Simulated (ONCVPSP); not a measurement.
**Cm: generating and testing an ONCV potential**

Task: generate the file, and judge it by its errors in other configurations, its logarithmic derivatives, its ghosts and its cutoff.

The numbers are computed with ONCVPSP 4.0.1.1 (patched build) (PBE, scalar-relativistic, spin-unpolarised reference atom).

## Step 1: Settings

The settings as typed:

* element: curium (Cm, Z = 96)
* type: optimised norm-conserving Vanderbilt (ONCV)
* frozen core: [Xe] 4f14 5d10 6s2
* valence charge: 16
* reference configuration: 5f7 6p6 6d1 7s2
* partial waves: 7s: rc 3.35 bohr, ncon 4, nbas 9, qcut 1.7 1/bohr, 2 projectors, debl 2.1 Ha; 6p: rc 2.60 bohr, ncon 4, nbas 8, qcut 4.3 1/bohr, 3 projectors, debl 1.2 Ha; 6d: rc 4.00 bohr, ncon 5, nbas 10, qcut 3.2 1/bohr, 3 projectors, debl 1.1 Ha; 5f: rc 1.20 bohr, ncon 4, nbas 7, qcut 8.2 1/bohr, 2 projectors, debl 1.2 Ha
* local potential: polynomial inside 1.10 bohr (lpopt 5, dvloc0 0 Ha)
* core correction: Teter function, fcfact 5.75, rcfact 1.4

The nodes and maxima of the atom's own shells, from an earlier all-electron run, set the scale for the radii.

All-electron outer shells of the reference configuration (PBE, scalar-relativistic, ld1.x):

| shell | level (eV) | outermost node (bohr) | outermost maximum (bohr) |
| --- | --- | --- | --- |
| 6s | -56.05 | 0.72 | 1.23 |
| 6p | -25.95 | 0.82 | 1.49 |
| 5f | -6.80 | 0.40 | 0.91 |
| 7s | -4.53 | 1.60 | 3.23 |
| 6d | -2.01 | 0.98 | 2.25 |
| 7p | -1.11 | 2.06 | 4.82 |

## Step 2: Generating the potential

File Cm.dat:

```
# ATOM AND REFERENCE CONFIGURATION
# atsym  z   nc   nv     iexc    psfile
  Cm 96.00   14    4        4      upf
#
#   n    l    f
    1    0    2.00
    2    0    2.00
    2    1    6.00
    3    0    2.00
    3    1    6.00
    3    2   10.00
    4    0    2.00
    4    1    6.00
    4    2   10.00
    4    3   14.00
    5    0    2.00
    5    1    6.00
    5    2   10.00
    6    0    2.00
    5    3    7.00
    6    1    6.00
    6    2    1.00
    7    0    2.00
#
# PSEUDOPOTENTIAL AND OPTIMIZATION
# lmax
    3
#
#   l,   rc,      ep,       ncon, nbas, qcut
    0    3.35    0.00    4    9    1.70
    1    2.60    0.00    4    8    4.30
    2    4.00    0.00    5   10    3.20
    3    1.20    0.00    4    7    8.20
#
# LOCAL POTENTIAL
# lloc, lpopt,  rc(5),   dvloc0
    4    5    1.10    0.00
#
# VANDERBILT-KLEINMAN-BYLANDER PROJECTORs
# l, nproj, debl
    0    2    2.10
    1    3    1.20
    2    3    1.10
    3    2    1.20
#
# MODEL CORE CHARGE
# icmod, fcfact, rcfact
    3    5.75    1.40
#
# LOG DERIVATIVE ANALYSIS
# epsh1, epsh2, depsh
   -2.00    5.00    0.02
#
# OUTPUT GRID
# rlmax, drl
    6.00    0.01
#
# TEST CONFIGURATIONS
# ncnf
    4
# nvcnf
#   n    l    f
    4
    5    3    7.00
    6    1    6.00
    6    2    1.00
    7    0    1.00
#
    4
    5    3    7.00
    6    1    6.00
    6    2    1.00
    7    0    0.00
#
    4
    5    3    7.00
    6    1    6.00
    6    2    0.00
    7    0    0.00
#
    4
    5    3    8.00
    6    1    6.00
    6    2    0.00
    7    0    2.00
#
```

Run with:

```console
$ oncvpsp.x < Cm.dat > Cm.out
```

The output, Cm.out (without the consistency checks and plot data):

```text
ONCVPSP  (Optimized Norm-Conservinng Vanderbilt PSeudopotential)
scalar-relativistic version 4.0.1.1, modified

#   n    l    f        energy (Ha)
    1    0    2.00    -4.7401446E+03
    2    0    2.00    -9.0109618E+02
    2    1    6.00    -7.3588666E+02
    3    0    2.00    -2.3071916E+02
    3    1    6.00    -1.8536744E+02
    3    2   10.00    -1.4883270E+02
    4    0    2.00    -6.0355105E+01
    4    1    6.00    -4.5581797E+01
    4    2   10.00    -3.1686437E+01
    4    3   14.00    -1.7283674E+01
    5    0    2.00    -1.3756149E+01
    5    1    6.00    -9.0951791E+00
    5    2   10.00    -4.4482646E+00
    6    0    2.00    -2.0598901E+00
    5    3    7.00    -2.4988151E-01
    6    1    6.00    -9.5364642E-01
    6    2    1.00    -7.3749538E-02
    7    0    2.00    -1.6635620E-01

Reference configufation results
  iterations    31
  all-electron total energy (Ha)   -3.12256561D+04

Begin loop to  construct optimized pseudo wave functions
and semi-local pseudopoentials for all angular momenta

   Wellstate for l =  0  n = 10
     eigenvalue =   1.9336
     asymptotic potential =   2.4336
     half-point radius =  6.3011

Calculating optimized projector #   1

 for l=   0

    Fraction of norm inside rc  0.401927
    Optimizing pswf for qcut=   1.70 a_B^-1,  ecut=   1.44 Ha
    Residual kinetic energy error=  3.54D-03 Ha

    Energy error per electron        Cutoff
         Ha          eV             Ha
         0.01000     0.27211        1.01
         0.00100     0.02721        3.69
         0.00010     0.00272       18.56
         0.00001     0.00027       22.50

Calculating optimized projector #   2

 for l=   0

    Fraction of norm inside rc  0.168009
    Optimizing pswf for qcut=   1.70 a_B^-1,  ecut=   1.44 Ha
    Residual kinetic energy error=  2.99D-01 Ha

    Energy error per electron        Cutoff
         Ha          eV             Ha
         0.01000     0.27211        8.79
         0.00100     0.02721       24.97
         0.00010     0.00272       28.84
         0.00001     0.00027       35.66

   Wellstate for l =  1  n =  7
     eigenvalue =   0.2464
     asymptotic potential =   0.7464
     half-point radius =  4.2169

   Wellstate for l =  1  n =  8
     eigenvalue =   1.4464
     asymptotic potential =   1.9464
     half-point radius =  4.2879

Calculating optimized projector #   1

 for l=   1

    Fraction of norm inside rc  0.933186
    Optimizing pswf for qcut=   4.30 a_B^-1,  ecut=   9.25 Ha
    Residual kinetic energy error=  3.10D-06 Ha

    Energy error per electron        Cutoff
         Ha          eV             Ha
         0.01000     0.27211        4.50
         0.00100     0.02721        5.79
         0.00010     0.00272        6.83
         0.00001     0.00027        7.83

Calculating optimized projector #   2

 for l=   1

    Fraction of norm inside rc  0.166811
    Optimizing pswf for qcut=   4.30 a_B^-1,  ecut=   9.25 Ha
    Residual kinetic energy error=  6.14D-05 Ha

    Energy error per electron        Cutoff
         Ha          eV             Ha
         0.01000     0.27211        3.99
         0.00100     0.02721        5.38
         0.00010     0.00272        7.63
         0.00001     0.00027       26.94

Calculating optimized projector #   3

 for l=   1

    Fraction of norm inside rc  0.236919
    Optimizing pswf for qcut=   4.30 a_B^-1,  ecut=   9.25 Ha
    Residual kinetic energy error=  2.27D-04 Ha

    Energy error per electron        Cutoff
         Ha          eV             Ha
         0.01000     0.27211        4.58
         0.00100     0.02721        5.62
         0.00010     0.00272       12.06
         0.00001     0.00027       26.20

   Wellstate for l =  2  n =  9
     eigenvalue =   1.0263
     asymptotic potential =   1.5263
     half-point radius =  8.4479

   Wellstate for l =  2  n = 10
     eigenvalue =   2.1263
     asymptotic potential =   2.6263
     half-point radius =  7.1707

Calculating optimized projector #   1

 for l=   2

    Fraction of norm inside rc  0.761847
    Optimizing pswf for qcut=   3.20 a_B^-1,  ecut=   5.13 Ha
    Residual kinetic energy error=  8.03D-05 Ha

    Energy error per electron        Cutoff
         Ha          eV             Ha
         0.01000     0.27211        3.21
         0.00100     0.02721        4.14
         0.00010     0.00272        5.60
         0.00001     0.00027       18.51

Calculating optimized projector #   2

 for l=   2

    Fraction of norm inside rc  0.234519
    Optimizing pswf for qcut=   3.20 a_B^-1,  ecut=   5.13 Ha
    Residual kinetic energy error=  8.61D-04 Ha

    Energy error per electron        Cutoff
         Ha          eV             Ha
         0.01000     0.27211        3.88
         0.00100     0.02721        5.31
         0.00010     0.00272       12.40
         0.00001     0.00027       27.15

Calculating optimized projector #   3

 for l=   2

    Fraction of norm inside rc  0.197580
    Optimizing pswf for qcut=   3.20 a_B^-1,  ecut=   5.13 Ha
    Residual kinetic energy error=  6.92D-03 Ha

    Energy error per electron        Cutoff
         Ha          eV             Ha
         0.01000     0.27211        4.90
         0.00100     0.02721        7.08
         0.00010     0.00272       13.15
         0.00001     0.00027       24.96

   Wellstate for l =  3  n =  6
     eigenvalue =   0.9501
     asymptotic potential =   1.4501
     half-point radius =  3.7765

Calculating optimized projector #   1

 for l=   3

    Fraction of norm inside rc  0.572860
    Optimizing pswf for qcut=   8.19 a_B^-1,  ecut=  33.57 Ha
    Residual kinetic energy error=  1.15D-01 Ha

    Energy error per electron        Cutoff
         Ha          eV             Ha
         0.01000     0.27211      110.32
         0.00100     0.02721      137.67
         0.00010     0.00272      175.89
         0.00001     0.00027      245.77

Calculating optimized projector #   2

 for l=   3

    Fraction of norm inside rc  0.078654
    Optimizing pswf for qcut=   8.19 a_B^-1,  ecut=  33.57 Ha
    Residual kinetic energy error=  2.61D-02 Ha

    Energy error per electron        Cutoff
         Ha          eV             Ha
         0.01000     0.27211       38.11
         0.00100     0.02721      101.51
         0.00010     0.00272      181.48
         0.00001     0.00027      228.50

Construct Vanderbilt / Kleinmman-Bylander projectors

B matrix Hermiticity error, ll=   0
   1   2    8.1265E-05

  Orthonormal projector coefficients  1.3463E+01  1.3014E+00

B matrix Hermiticity error, ll=   1
   1   2    1.4107E-04
   1   3   -2.9057E-04
   2   3    9.0597E-05

  Orthonormal projector coefficients  1.3536E+01  2.2294E+00  4.3660E-01

B matrix Hermiticity error, ll=   2
   1   2    4.1441E-05
   1   3   -8.3712E-05
   2   3    4.9691E-05

  Orthonormal projector coefficients  5.0590E+00 -1.0729E+00 -4.5598E-01

B matrix Hermiticity error, ll=   3
   1   2    2.3034E-04

  Orthonormal projector coefficients -6.5534E+01 -6.1247E+00

Model core correction analysis
  based on d2Exc/dn_idn_j

d2excae - all-electron derivatives

   -1.573484D-02   -1.148866D-02   -3.873348D-03   -1.951590D-03
   -1.148846D-02   -1.992043D-02   -9.036160D-03   -3.172089D-03
   -3.873200D-03   -9.036036D-03   -1.626891D-02   -1.696286D-02
   -1.951287D-03   -3.171348D-03   -1.696037D-02   -2.337618D-02

d2excps - pseudofunction derivatives with no core correction

   -3.241124D-02   -1.876058D-02   -4.263214D-03   -1.950730D-03
   -1.876067D-02   -2.168614D-02   -9.256994D-03   -3.963855D-03
   -4.263017D-03   -9.256788D-03   -1.768477D-02   -1.773260D-02
   -1.950397D-03   -3.963074D-03   -1.772997D-02   -2.329701D-02

rms 2nd derivative error    4.948717E-03

rmatch, rhocmatch    1.1364    7.2896

Teter function model core charge with specified parameters

d2excps - pseudofunction derivatives with core correction

   -1.916135D-02   -1.306499D-02   -3.884484D-03   -1.798642D-03
   -1.306487D-02   -1.745429D-02   -8.742297D-03   -3.817767D-03
   -3.884311D-03   -8.742086D-03   -1.749014D-02   -1.766282D-02
   -1.798303D-03   -3.816960D-03   -1.766017D-02   -2.326573D-02

rms 2nd derivative error    1.282807E-03

Pseudoatom total energy  -73.218166

Diagnostic tests using Vanderbilt-Kleinman-Bylander pseudopotentials
  1 or more projectors used as specified by nproj input data

   l    rcore       rmatch      e in        delta e   norm test  slope test

   0   3.3557041   3.4575906  -0.1663562  -0.0000002   1.0000294   1.0000389
   0   3.3557041   3.4575906   1.9336438   0.0000214   1.0001408   1.0001408

   1   2.6101681   2.6894184  -0.9536464  -0.0000000   1.0001181   1.0001180
   1   2.6101681   2.6894184   0.2463536  -0.0000073   1.0001838   1.0001838
   1   2.6101681   2.6894184   1.4463536   0.0000179   1.0001749   1.0001749

   2   4.0153470   4.1372616  -0.0737495  -0.0000001   1.0000279   1.0000297
   2   4.0153470   4.1372616   1.0262505   0.0000025   1.0000841   1.0000841
   2   4.0153470   4.1372616   2.1262505   0.0000172   1.0001200   1.0001200

   3   1.2065045   1.2431366  -0.2498815   0.0000325   1.0002311   1.0001763
   3   1.2065045   1.2431366   0.9501185  -0.0000213   1.0005552   1.0005552

 Testing for bound ghosts
   n   l    E NL Schr. Eq   E Basis Diag.   E Cutoff

       0                      -11.481389     30.83  WARNING - GHOST(-)
       0                       -0.779999     30.83  WARNING - GHOST(-)
   1   0       -0.166356       -0.165722     30.83

   2   1       -0.953646       -0.953645     58.28

       2                       -0.678411     42.04  WARNING - GHOST(-)
   3   2       -0.073750       -0.073595     42.04

   4   3       -0.249849       -0.241083    203.15

 Testing for highly-localized positive-energy ghosts
       l    <radius>/rc     E Basis Diag.   E Cutoff

       1        0.189531        0.354543     58.28  WARNING - GHOST(+)

       3        0.433380       57.676064    203.15  WARNING - GHOST(+)

Test configuration 0

   n   l     f        eae           eps        diff
   1   0  2.0000-4740.14456048
   2   0  2.0000 -901.09617575
   2   1  6.0000 -735.88666350
   3   0  2.0000 -230.71916130
   3   1  6.0000 -185.36743884
   3   2 10.0000 -148.83270103
   4   0  2.0000  -60.35510509
   4   1  6.0000  -45.58179679
   4   2 10.0000  -31.68643659
   4   3 14.0000  -17.28367390
   5   0  2.0000  -13.75614870
   5   1  6.0000   -9.09517914
   5   2 10.0000   -4.44826456
   6   0  2.0000   -2.05989006
   5   3  7.0000   -0.24988151   -0.24984906    3.25D-05
   6   1  6.0000   -0.95364642   -0.95364647   -4.73D-08
   6   2  1.0000   -0.07374954   -0.07374963   -8.95D-08
   7   0  2.0000   -0.16635620   -0.16635644   -2.37D-07

    Total energies and differences
      AE_ref= -3.12256561D+04  AE_tst= -3.12256561D+04  dif=  0.00D+00
      PS_ref= -7.32181664D+01  PS_tst= -7.32181664D+01  dif= -5.68D-14
      PSP excitation error=  5.68D-14

Test configuration 1

   n   l     f        eae           eps        diff
   1   0  2.0000-4740.38169311
   2   0  2.0000 -901.33230017
   2   1  6.0000 -736.12279464
   3   0  2.0000 -230.95495246
   3   1  6.0000 -185.60323064
   3   2 10.0000 -149.06846491
   4   0  2.0000  -60.59098764
   4   1  6.0000  -45.81767896
   4   2 10.0000  -31.92229946
   4   3 14.0000  -17.51950372
   5   0  2.0000  -13.99198447
   5   1  6.0000   -9.33104959
   5   2 10.0000   -4.68413929
   6   0  2.0000   -2.29636862
   5   3  7.0000   -0.48560175   -0.48451581    1.09D-03
   6   1  6.0000   -1.18986085   -1.18961923    2.42D-04
   6   2  1.0000   -0.28776700   -0.28798277   -2.16D-04
   7   0  1.0000   -0.36333840   -0.36364579   -3.07D-04

    Total energies and differences
      AE_ref= -3.12256561D+04  AE_tst= -3.12253936D+04  dif=  2.62D-01
      PS_ref= -7.32181664D+01  PS_tst= -7.29554326D+01  dif=  2.63D-01
      PSP excitation error= -2.73D-04

Test configuration 2

   n   l     f        eae           eps        diff
   1   0  2.0000-4740.65808961
   2   0  2.0000 -901.60723908
   2   1  6.0000 -736.39774501
   3   0  2.0000 -231.22917734
   3   1  6.0000 -185.87745222
   3   2 10.0000 -149.34267322
   4   0  2.0000  -60.86531688
   4   1  6.0000  -46.09200579
   4   2 10.0000  -32.19659781
   4   3 14.0000  -17.79373307
   5   0  2.0000  -14.26617465
   5   1  6.0000   -9.60530148
   5   2 10.0000   -4.95844782
   6   0  2.0000   -2.57127841
   5   3  7.0000   -0.75912381   -0.75640405    2.72D-03
   6   1  6.0000   -1.46269050   -1.46217381    5.17D-04
   6   2  1.0000   -0.53375787   -0.53404744   -2.90D-04

    Total energies and differences
      AE_ref= -3.12256561D+04  AE_tst= -3.12249220D+04  dif=  7.34D-01
      PS_ref= -7.32181664D+01  PS_tst= -7.24829139D+01  dif=  7.35D-01
      PSP excitation error= -1.23D-03

Test configuration 3

psatom: WARNING lschvkbb convergence error n,l,iter=   3   2   3
ea(ii),et,emin,emax -7.374963E-02 -8.112459E-02 -8.112459E-02 -8.112459E-02
run_config: WARNING for fully non-local PS atom, stg. 1
 WARNING no output for configuration 4

Test configuration 4

   n   l     f        eae           eps        diff
   1   0  2.0000-4739.97363048
   2   0  2.0000 -900.91736787
   2   1  6.0000 -735.70833727
   3   0  2.0000 -230.53008923
   3   1  6.0000 -185.17835205
   3   2 10.0000 -148.64409822
   4   0  2.0000  -60.16735635
   4   1  6.0000  -45.39438669
   4   2 10.0000  -31.49903390
   4   3 14.0000  -17.09518469
   5   0  2.0000  -13.57068148
   5   1  6.0000   -8.91314780
   5   2 10.0000   -4.27369953
   6   0  2.0000   -1.93430044
   5   3  8.0000   -0.11262764   -0.10720061    5.43D-03
   6   1  6.0000   -0.85660617   -0.84984159    6.76D-03
   7   0  2.0000   -0.14354386   -0.14477019   -1.23D-03

    Total energies and differences
      AE_ref= -3.12256561D+04  AE_tst= -3.12257827D+04  dif= -1.27D-01
      PS_ref= -7.32181664D+01  PS_tst= -7.33389980D+01  dif= -1.21D-01
      PSP excitation error= -5.78D-03
```

Run time: 11 s. Hardware: 1 thread of Neoverse-N1, shared host.

Partial waves on a coarse radial grid (AE all-electron, PS pseudo):

| r (bohr) | 5f AE | 5f PS |
| --- | --- | --- |
| 0.200 | -0.4909 | 0.0213 |
| 0.400 | -0.0012 | 0.2003 |
| 0.600 | 0.6583 | 0.6216 |
| 0.800 | 0.9394 | 1.0224 |
| 1.000 | 0.9596 | 0.9870 |
| 1.200 | 0.8694 | 0.8692 |
| 1.400 | 0.7474 | 0.7472 |
| 1.600 | 0.6265 | 0.6264 |
| 1.800 | 0.5188 | 0.5187 |
| 2.000 | 0.4274 | 0.4273 |
| 2.200 | 0.3516 | 0.3516 |
| 2.400 | 0.2896 | 0.2896 |
| 2.600 | 0.2392 | 0.2391 |
| 2.800 | 0.1981 | 0.1981 |
| 3.000 | 0.1647 | 0.1647 |
| 3.200 | 0.1375 | 0.1374 |
| 3.400 | 0.1151 | 0.1151 |
| 3.600 | 0.0966 | 0.0966 |
| 3.800 | 0.0814 | 0.0813 |
| 4.000 | 0.0686 | 0.0686 |
| 4.200 | 0.0580 | 0.0580 |
| 4.400 | 0.0491 | 0.0491 |
| 4.600 | 0.0416 | 0.0416 |
| 4.800 | 0.0353 | 0.0353 |
| 5.000 | 0.0300 | 0.0300 |
| 5.200 | 0.0255 | 0.0255 |

Densities times 4π (e/bohr³); a dash where the program caps the true core:

| r (bohr) | pseudo valence | true core | model core |
| --- | --- | --- | --- |
| 0.200 | 0.3563 | – | 39.87 |
| 0.600 | 9.286 | – | 26.57 |
| 1.000 | 9.554 | 15.33 | 11.39 |
| 1.400 | 4.274 | 1.955 | 2.872 |
| 1.800 | 1.862 | 0.3265 | 0.3367 |
| 2.200 | 0.7591 | 0.05796 | 0.006843 |
| 2.600 | 0.3292 | 0.01024 | 0.0008461 |
| 3.000 | 0.1709 | 0.001795 | 0.0001138 |
| 3.400 | 0.1001 | 0.0003146 | 3.524e-05 |
| 3.800 | 0.0627 | 5.52e-05 | 7.352e-06 |
| 4.200 | 0.04 | 9.733e-06 | 3.506e-06 |
| 4.600 | 0.02546 | 1.755e-06 | 8.832e-07 |
| 5.000 | 0.01607 | 3e-07 | 0 |

## Step 3: The configuration tests of the same run

1 test gave no usable energy difference (5f7 6p6 6d0 7s0).

Energies count from the reference configuration 5f7 6p6 6d1 7s2; the error is all-electron less pseudo.

| valence configuration | charge | ΔE all-electron (eV) | error AE − PS (meV) |
| --- | --- | --- | --- |
| 5f7 6p6 6d1 7s1 | +1 | 7.142 | -7.4 |
| 5f7 6p6 6d1 7s0 | +2 | 19.974 | -33 |
| 5f8 6p6 6d0 7s2 | 0 | -3.445 | -157 |

## Step 4: Logarithmic derivatives

Taken from the files of the generation run. The phase is arctan(r·R′/R) of the radial function R, unwrapped, with energies in Ha. A pole is an energy at which the radial function vanishes at the test radius. The pseudo phase is shifted by a multiple of π to meet the all-electron one at the reference energy. Levels narrower than the energy grid can be missing from the poles. The last column is the largest difference on the grid between −0.5 and +0.5 Ha.

```tsv
channel	radius (bohr)	reference (Ha)	poles AE	poles PS	window around the reference with phases within 0.05 rad (Ha)	largest difference near zero (rad)
s	3.40	-0.17	0.54, 3.43	-0.77, 0.54, 3.08, 4.95	-0.7 to 3.2	0.003
p	2.64	-0.95	-0.75, 3.06	-0.75, 0.36, 3.07	below 0.3	3.141
d	4.06	-0.07	0.05, 1.39, 3.61	-0.66, 0.05, 1.39, 3.61	-0.7 to 4.7	0.002
f	1.22	-0.25	2.40	2.40	the whole range	0.000
```

Phases (rad) along the scan:

| E (Ha) | p AE | p PS | s AE | s PS |
| --- | --- | --- | --- | --- |
| -1.98 | 1.253 | 1.253 | 1.394 | 4.516 |
| -1.62 | 1.131 | 1.131 | 1.347 | 4.482 |
| -1.26 | 0.490 | 0.490 | 1.293 | 4.427 |
| -0.90 | -1.415 | -1.415 | 1.183 | 4.300 |
| -0.54 | -1.688 | -1.688 | 0.818 | 0.827 |
| -0.18 | -1.832 | -1.832 | -0.829 | -0.829 |
| 0.18 | -2.023 | -2.023 | -1.411 | -1.411 |
| 0.54 | -2.494 | -5.636 | -1.571 | -1.572 |
| 0.90 | -3.651 | -6.792 | -1.681 | -1.683 |
| 1.26 | -4.266 | -7.407 | -1.847 | -1.852 |
| 1.62 | -4.472 | -7.614 | -2.635 | -2.652 |
| 1.98 | -4.572 | -7.713 | -4.288 | -4.289 |
| 2.34 | -4.632 | -7.774 | -4.538 | -4.543 |
| 2.70 | -4.676 | -7.817 | -4.625 | -4.637 |
| 3.06 | -4.712 | -7.853 | -4.674 | -4.707 |
| 3.42 | -4.745 | -7.886 | -4.711 | -4.846 |
| 3.78 | -4.780 | -7.921 | -4.745 | -7.568 |
| 4.14 | -4.822 | -7.963 | -4.785 | -7.773 |
| 4.50 | -4.882 | -8.022 | -4.846 | -7.820 |
| 4.86 | -4.991 | -8.129 | -4.994 | -7.848 |

## Step 5: Convergence and ghost test

Read off the output, the cutoffs (Ha) at which the residual kinetic energy of the hardest occupied pseudo-wave falls to 1 and 0.1 mHa per electron: 138 Ha and 176 Ha.

The program's own ghost test: GHOST(-) flagged for s at -312.4 eV, s at -21.2 eV, d at -18.5 eV; GHOST(+) flagged for p at 9.6 eV, f at 1569.4 eV.

Cutoff (Ha) at which the first wave of each channel reaches a given error (Ha per electron):

| error | s | p | d | f |
| --- | --- | --- | --- | --- |
| 1.0e-02 | 1.0 | 4.5 | 3.2 | 110.3 |
| 3.2e-03 | 1.6 | 5.1 | 3.7 | 127.0 |
| 1.0e-03 | 3.7 | 5.8 | 4.1 | 137.7 |
| 3.2e-04 | 11.5 | 6.4 | 4.7 | 146.3 |
| 1.0e-04 | 18.6 | 6.8 | 5.6 | 175.9 |
| 3.2e-05 | 20.5 | 7.3 | 7.9 | 197.0 |
| 1.0e-05 | 22.5 | 7.8 | 18.5 | 245.8 |

## Step 6: Summary of results

| quantity | value |
| --- | --- |
| cutoffs for 1 and 0.1 mHa per electron, occupied waves | 138 Ha and 176 Ha |
| bound ghosts | s at -312.42 eV, s at -21.22 eV, d at -18.46 eV |
| GHOST(+) flags | p at 10 eV, f at 1569 eV |
| largest test error (AE − PS) | -157 meV, for 5f8 6p6 6d0 7s2 (1 test unsolved) |
| largest phase difference near zero energy, channels read | 3.141 rad |
| rms error of d²Exc/dn², without and with the model core | 4.95 and 1.28 mHa |

**Reading.** A bound ghost (s, d) makes it unfit for use: electrons can fall into a state that the atom doesn't have. The worst unpolarised test, 5f8 6p6 6d0 7s2, is off by 157 meV on 3.4 eV; by total energies transferability rates as poor. Of the tests 1 gave no usable energy difference, which is a warning in itself. By its cutoff, 138 Ha for the looser tolerance, it is very hard. At the looser tolerance the 5f wave is the slowest; 6p needs 6 Ha. Of the channels read, p scatters worst near zero energy, by up to 3.14 rad. A step near π is an extra or missing state, not a misfit of shape. The pseudo curves have poles with no partner nearby in the atom's: s at -0.77 Ha, p at 0.36 Ha, d at -0.66 Ha. At positive energy that is a spurious or a displaced resonance. The program also flags highly localised states, GHOST(+) (p, f). All of this concerns the isolated atom, not yet a solid.
